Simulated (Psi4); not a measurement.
# SiF4 (silicon tetrafluoride): MP2/def2-TZVP (density fitting, density fitting for correlation, sweep point 2)

Aim: the vertical singlet–triplet gap of SiF4 (silicon tetrafluoride) at MP2/def2-TZVP (density fitting, density fitting for correlation, sweep point 2), from 2 runs. 

The results are computed with Psi4 1.11.

### 1 The system as given

SiF4 has 5 atoms, charge 0, and is taken as a singlet. SMILES: `F[Si](F)(F)F`. The shape is that of a PBE0-D4/def2-TZVP optimisation.

Bond lengths: F1–Si2 1.562 Å, Si2–F3 1.562 Å, Si2–F4 1.562 Å, Si2–F5 1.562 Å. Angles: F1–Si2–F3 109.5°, F1–Si2–F4 109.5°, F1–Si2–F5 109.5°, F3–Si2–F4 109.5°, F3–Si2–F5 109.5°, F4–Si2–F5 109.5°.

### 2 A single-point energy at MP2/def2-TZVP (density fitting, density fitting for correlation, sweep point 2)

File f4si.in:

```
memory 1600 mb

molecule {
  0 1
  F      0.27060878    -1.49653081     2.52932283
  Si     0.00000000     0.00000000     0.00000000
  F     -1.97873223     2.16264037     0.34345772
  F     -0.90183400    -1.82889584    -2.13357638
  F      2.60995744     1.16278628    -0.73920417
  units au
  symmetry c1
}

set globals {
  basis           def2-TZVP
  puream          true
  scf_type        df
  num_frozen_docc 1
}

energy("mp2")
```

Started as:

```console
$ psi4 f4si.in f4si.out -n 1
```

f4si.out:

```text
[...]
  Running in c1 symmetry.
[...]
  Nuclear repulsion =  271.610939672797542
[...]
  Multiplicity = 1
[...]
  Nalpha       = 25
  Nbeta        = 25
[...]
    Number of basis functions: 161
[...]
   @DF-RHF iter   1:  -687.08411302817069   -1.00886e+00   3.53440e-03 DIIS/ADIIS
[...]
   @DF-RHF iter   9:  -687.18012264101014   -8.86757e-12   4.60791e-09 DIIS
[...]
    Orbital Energies [Eh]
    ---------------------
    Doubly Occupied:
       1A    -68.929318     2A    -26.339217     3A    -26.339217
       4A    -26.339216     5A    -26.339196     6A     -6.263558
       7A     -4.373274     8A     -4.373274     9A     -4.373274
      10A     -1.672919    11A     -1.635951    12A     -1.635949
      13A     -1.635948    14A     -0.859471    15A     -0.782350
      16A     -0.782348    17A     -0.782348    18A     -0.729912
      19A     -0.729909    20A     -0.713270    21A     -0.713270
      22A     -0.713270    23A     -0.678820    24A     -0.678820
      25A     -0.678820
[...]
  @DF-RHF Final Energy:  -687.18012264101014
   => Energetics <=
    Nuclear Repulsion Energy =            271.6109396727975422
    One-Electron Energy =               -1499.3962922812302168
    Two-Electron Energy =                 540.6052299674225878
    Total Energy =                       -687.1801226410101435
[...]
 Multipole Moments:
 ------------------------------------------------------------------------------------
     Multipole            Electronic (a.u.)      Nuclear  (a.u.)        Total (a.u.)
 ------------------------------------------------------------------------------------
 L = 1.  Multiply by 2.5417464519 to convert [e a0] to [Debye]
 Dipole X            :         -0.0000015            0.0000000           -0.0000015
 Dipole Y            :         -0.0000041           -0.0000000           -0.0000041
 Dipole Z            :          0.0000010           -0.0000000            0.0000010
 Magnitude           :                                                    0.0000045
[...]
```

Run time: 4.5 s. Hardware: 1 thread of Intel Xeon at 2.70GHz, shared host; peak memory 0.3 GiB.

### 3 The triplet, same level

File calc.inp:

```
memory 1600 mb

molecule geom {
  0 3
  F      0.27060878    -1.49653081     2.52932283
  Si     0.00000000     0.00000000     0.00000000
  F     -1.97873223     2.16264037     0.34345772
  F     -0.90183400    -1.82889584    -2.13357638
  F      2.60995744     1.16278628    -0.73920417
  units au
  symmetry c1
}

set {
  reference       uhf
  puream          true
  scf_type        df
  num_frozen_docc 1
  maxiter         100
}

e = energy('mp2/def2-TZVP')
print_variables()
```

Started as:

```console
$ psi4 calc.inp calc.out -n 1
```

calc.out:

```text
[...]
  Running in c1 symmetry.
[...]
  Nuclear repulsion =  271.610939672797542
[...]
  Multiplicity = 3
[...]
  Nalpha       = 26
  Nbeta        = 24
[...]
    Number of basis functions: 161
[...]
   @DF-UHF iter   1:  -686.58831330371515   -5.13059e-01   2.62742e-03 DIIS/ADIIS
[...]
   @DF-UHF iter  45:  -686.69921950597814   -1.84173e-11   6.89784e-09 DIIS
[...]
   @S^2 Observed:                2.042368323E+00
[...]
    Orbital Energies [Eh]
    ---------------------
    Alpha Occupied:
       1A    -68.923546     2A    -26.500361     3A    -26.500354
       4A    -26.328304     5A    -26.328295     6A     -6.264455
       7A     -4.372654     8A     -4.369778     9A     -4.367836
      10A     -1.820125    11A     -1.805231    12A     -1.649103
      13A     -1.631886    14A     -0.971162    15A     -0.911760
      16A     -0.909771    17A     -0.893611    18A     -0.859915
      19A     -0.838752    20A     -0.794157    21A     -0.752752
      22A     -0.721160    23A     -0.708076    24A     -0.689899
      25A     -0.676013    26A     -0.134329
    Alpha Virtual:
[...]
  @DF-UHF Final Energy:  -686.69921950597814
   => Energetics <=
    Nuclear Repulsion Energy =            271.6109396727975422
    One-Electron Energy =               -1497.1896007279890455
    Two-Electron Energy =                 538.8794415492134249
    Total Energy =                       -686.6992195059781352
  UHF NO Occupations:
  HONO-2 :   24  A 1.9809535
  HONO-1 :   25  A 1.0000000
[...]
 Multipole Moments:
 ------------------------------------------------------------------------------------
     Multipole            Electronic (a.u.)      Nuclear  (a.u.)        Total (a.u.)
 ------------------------------------------------------------------------------------
 L = 1.  Multiply by 2.5417464519 to convert [e a0] to [Debye]
 Dipole X            :          0.0218418            0.0000000            0.0218418
 Dipole Y            :         -0.0085525           -0.0000000           -0.0085525
 Dipole Z            :         -0.0367137           -0.0000000           -0.0367137
 Magnitude           :                                                    0.0435672
[...]
```

It took 10 s on 1 thread of Intel Xeon at 2.70GHz, shared host; peak memory 0.3 GiB.

### 4 Outcome

Level: MP2/def2-TZVP (density fitting, density fitting for correlation, sweep point 2), 1 core orbital frozen.

| quantity | value |
| --- | --- |
| singlet: total energy | -688.46052 Eh |
| singlet: HOMO energy (Hartree–Fock orbitals) | -18.47 eV |
| singlet: LUMO energy (Hartree–Fock orbitals) | 3.99 eV |
| singlet: HOMO–LUMO gap (Hartree–Fock orbitals) | 22.46 eV |
| singlet: correlation energy (1 core orbital frozen) | -1280.4 mEh |
| triplet: total energy | -687.99177 Eh |
| triplet: HOMO energy (Hartree–Fock orbitals) (highest over α and β) | -3.66 eV |
| triplet: correlation energy (1 core orbital frozen) | -1292.6 mEh |
| triplet: ⟨S²⟩ of the reference determinant | 2.042 |
| vertical energy of the triplet above the singlet | 12.755 eV |

**Reading.** At this shape the triplet lies 12.76 eV (1231 kJ/mol) above the singlet.
